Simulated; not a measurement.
# ZrO2: the cost of one run

Program: an electronic-structure code. Level of theory: DFT, PBE, plane-wave PAW, default files, scalar-relativistic, frozen cores. These are calculated values, not measurements.

### Step 1. The starting structure

Symmetry: Pca2_1, No. 29, orthorhombic system. Conventional cell: a = 5.260 Å, b = 5.068 Å, c = 5.077 Å, α = 90.00°, β = 90.00°, γ = 90.00°. Zr (site symmetry 1) is surrounded by 7 O at 2.05 to 2.26 Å. Around O (site symmetry 1) lie 3 Zr at 2.05 to 2.15 Å. O (site symmetry 1) has 4 Zr at 2.11 to 2.26 Å as nearest neighbours.

As a file:

```
CELL_PARAMETERS angstrom
5.26000 0.00000 0.00000
0.00000 5.06800 0.00000
0.00000 0.00000 5.07700
ATOMIC_POSITIONS crystal
Zr 0.97000 0.73300 0.75000
Zr 0.03000 0.26700 0.25000
Zr 0.47000 0.26700 0.75000
Zr 0.53000 0.73300 0.25000
O 0.63900 0.93200 0.89400
O 0.36100 0.06800 0.39400
O 0.13900 0.06800 0.89400
O 0.86100 0.93200 0.39400
O 0.77100 0.46300 0.00000
O 0.22900 0.53700 0.50000
O 0.27100 0.53700 0.00000
O 0.72900 0.46300 0.50000
```

The earlier run gave: gap on the mesh 3.88 eV, largest force 0.236 eV/Å, pressure 6.2 GPa.

Like atoms gathered into sites:

| site | atoms | first shell | V_zz (10²¹ V/m²) | η | C_Q (MHz) |
| --- | --- | --- | --- | --- | --- |
| Zr | 1, 2, 3, 4 | 7 O at 2.05–2.26 Å | -4.37 | 0.88 | 18.6 (⁹¹Zr) |
| O5 | 5, 6, 7, 8 | 3 Zr at 2.05–2.15 Å; also 1 Zr at 3.22 Å | -2.43 | 0.60 | 1.50 (¹⁷O) |
| O9 | 9, 10, 11, 12 | 4 Zr at 2.11–2.26 Å | 2.04 | 0.13 | -1.26 (¹⁷O) |

C_Q = eQV_zz/h, which is 24.18 MHz for Q = 1 b and V_zz = 10²¹ V/m²; η = (V_xx − V_yy)/V_zz. Quadrupole moments are those of Pyykkö's year-2017 table.

### Step 2. Z stretched by -3 %, ions relaxed

input.yaml

```yaml
crystal:
  lattice:
    - [5.26, 0.0, 0.0]
    - [0.0, 5.068, 0.0]
    - [0.0, 0.0, 4.92469]
  atoms:
    - { symbol: Zr, position: [0.968983563, 0.7329408667, 0.753532636] }
    - { symbol: Zr, position: [0.031016437, 0.2670591333, 0.253532636] }
    - { symbol: Zr, position: [0.468983563, 0.2670591333, 0.753532636] }
    - { symbol: Zr, position: [0.531016437, 0.7329408667, 0.253532636] }
    - { symbol: O, position: [0.6314859759, 0.9287071738, 0.889408611] }
    - { symbol: O, position: [0.3685140241, 0.0712928262, 0.389408611] }
    - { symbol: O, position: [0.1314859759, 0.0712928262, 0.889408611] }
    - { symbol: O, position: [0.8685140241, 0.9287071738, 0.389408611] }
    - { symbol: O, position: [0.7671667276, 0.460964758, 0.001058753] }
    - { symbol: O, position: [0.2328332724, 0.539035242, 0.501058753] }
    - { symbol: O, position: [0.2671667276, 0.539035242, 0.001058753] }
    - { symbol: O, position: [0.7328332724, 0.460964758, 0.501058753] }
kpoints:
  mp_grid: { grid: [6, 6, 6] }
scf:
  occupations: { method: fermi_dirac, width: 0.02 }
hamiltonian:
  xc: pbe
  pseudopotentials: { kind: paw, frozen_core: stored }
output:
  forces: true
  stress: true
  populations: true
  efg: { quadrupole_moments_barn: { Zr: -0.176, O: -0.02558 } }
relax:
  f_tol: 0.02
  max_steps: 60
```

Launch:

```sh
> dft run input.yaml --threads 4 --pin off --max-ram 8192MiB --backend cpu --events-out ev --progress --plain --runs-dir out
```

What time and memory should one allow on 4 threads of Intel Xeon Platinum 8375C at 2.90GHz (Ice Lake), shared host?

About 38 s, with a peak of 0.88 GiB.
